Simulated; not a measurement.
**UBLYP/def2-TZVPPD run of CH (SMILES [CH])**

Aim: the electronic atomisation energy of CH at UBLYP/def2-TZVPPD, from 3 runs. 

The results are computed with an electronic-structure code.

36 further runs of the same task are left out: 1 that didn't finish, 35 set aside as unsound or not needed.

**1. The system as given**

The species is CH (2 atoms), meant as a doublet with charge 0. As SMILES, `[CH]`. The shape is that of a PBE0-D4/def2-TZVP optimisation.

Bond lengths: C1–H2 1.122 Å.

**2. A single-point energy at UBLYP/def2-TZVPPD**

input.yaml

```yaml
crystal:
  periodic: [false, false, false]
  atoms:
    - symbol: C
      position_ang: [0.000000, 0.000000, -0.004060]
    - symbol: H
      position_ang: [-0.000000, -0.000000, 1.118400]
basis:
  gaussian: {orbitals: def2-TZVPPD.json}
magnetization: {spin_polarized: true, initial_magnetization: 1}
hamiltonian: {xc: {name: BLYP}}
accuracy: high
output: {orbitals: {seedname: orbitals}}
```

The basis set def2-TZVPPD is read from a file made from the Basis Set Exchange's data (not shown).

Command:

```bash
$ dft run input.yaml --threads 1 --pin off --max-ram 3480MiB --events-out events.jsonl --progress --plain --runs-dir runs
```

Output:

```text
Warning: RAYON_NUM_THREADS=1 ignored (pool sized by the plan → 1); use --threads N
Functional definition: BLYP
  name "BLYP"
  parameter beta = 0.0042
  parameter a = 0.04918
  parameter b = 0.132
  parameter c = 0.2533
  parameter d = 0.349
  exchange = b88_x(beta = beta)
  correlation = lyp_c(a = a, b = b, c = c, d = d)
704 factors; integrals over basis functions are off by at most 3.7e-9 eV
mean field evaluation 1: about -1046.2076 eV, gradient 1.2e1 eV
mean field evaluation 2: about -1046.0378 eV, gradient 1.3e1 eV
mean field evaluation 4: about -1047.1103 eV, gradient 2.2e-1 eV
mean field evaluation 8: about -1047.1098 eV, gradient 3.0e-3 eV
mean field evaluation 16: about -1047.1098 eV, gradient 1.1e-7 eV
mean field evaluation 32: about -1047.0835 eV, gradient 3.8e-1 eV
mean field -1047.10983018 eV, -38.4805765025 hartree, gradient 3.9e-8 eV, S^2 0.752692; 2 other end points of the search recorded, 0 dependent functions left out
reference -1047.10986557 eV, -38.4805778030 hartree; 4, 3 occupied and 50, 51 virtual orbitals, 704 factors
Total energy: -1047.10986557 eV, -38.4805778030 hartree
```

Wall time 1.8 s (1 thread of Arm Neoverse V2, shared host); peak memory 0.1 GiB.

**3. The C atom at the same level**

molecule.yaml

```yaml
crystal:
  periodic: [false, false, false]
  atoms:
    - {symbol: C, position_ang: [0.000000, 0.000000, 0.000000]}
basis:
  gaussian:
    orbitals: def2-TZVPPD.json
hamiltonian:
  xc: {name: BLYP}
accuracy: high
magnetization:
  spin_polarized: true
  initial_magnetization: 2
total_charge: 0
```

The basis set def2-TZVPPD is read from a file made from the Basis Set Exchange's data (not shown).

Run the same way, it converges to -37.84663 Eh (log not shown).

**4. The H atom**

input.yaml

```yaml
crystal:
  periodic: [false, false, false]
  atoms:
    - symbol: H
      position_ang: [0.000000, 0.000000, 0.000000]
basis:
  gaussian: {orbitals: def2-TZVPPD.json}
hamiltonian: {xc: {name: BLYP}}
accuracy: high
magnetization: {spin_polarized: true, initial_magnetization: 1}
```

The basis set def2-TZVPPD is read from a file made from the Basis Set Exchange's data (not shown).

Run the same way, it converges to -0.49755 Eh (log not shown).

**5. What came out**

At UBLYP/def2-TZVPPD:

```
                                    quantity         value
                      molecule: total energy  -38.48058 Eh
molecule: HOMO energy (highest over α and β)      -5.78 eV
 molecule: LUMO energy (lowest over α and β)      -5.13 eV
                              molecule: ⟨S²⟩         0.753
                        C atom: total energy  -37.84663 Eh
                                C atom: ⟨S²⟩         2.003
                        H atom: total energy   -0.49755 Eh
                                H atom: ⟨S²⟩         0.750
               electronic atomisation energy      3.711 eV
```

In words: Taking the molecule apart into free atoms costs 3.71 eV (86 kcal/mol), before zero-point energy and without spin-orbit coupling.
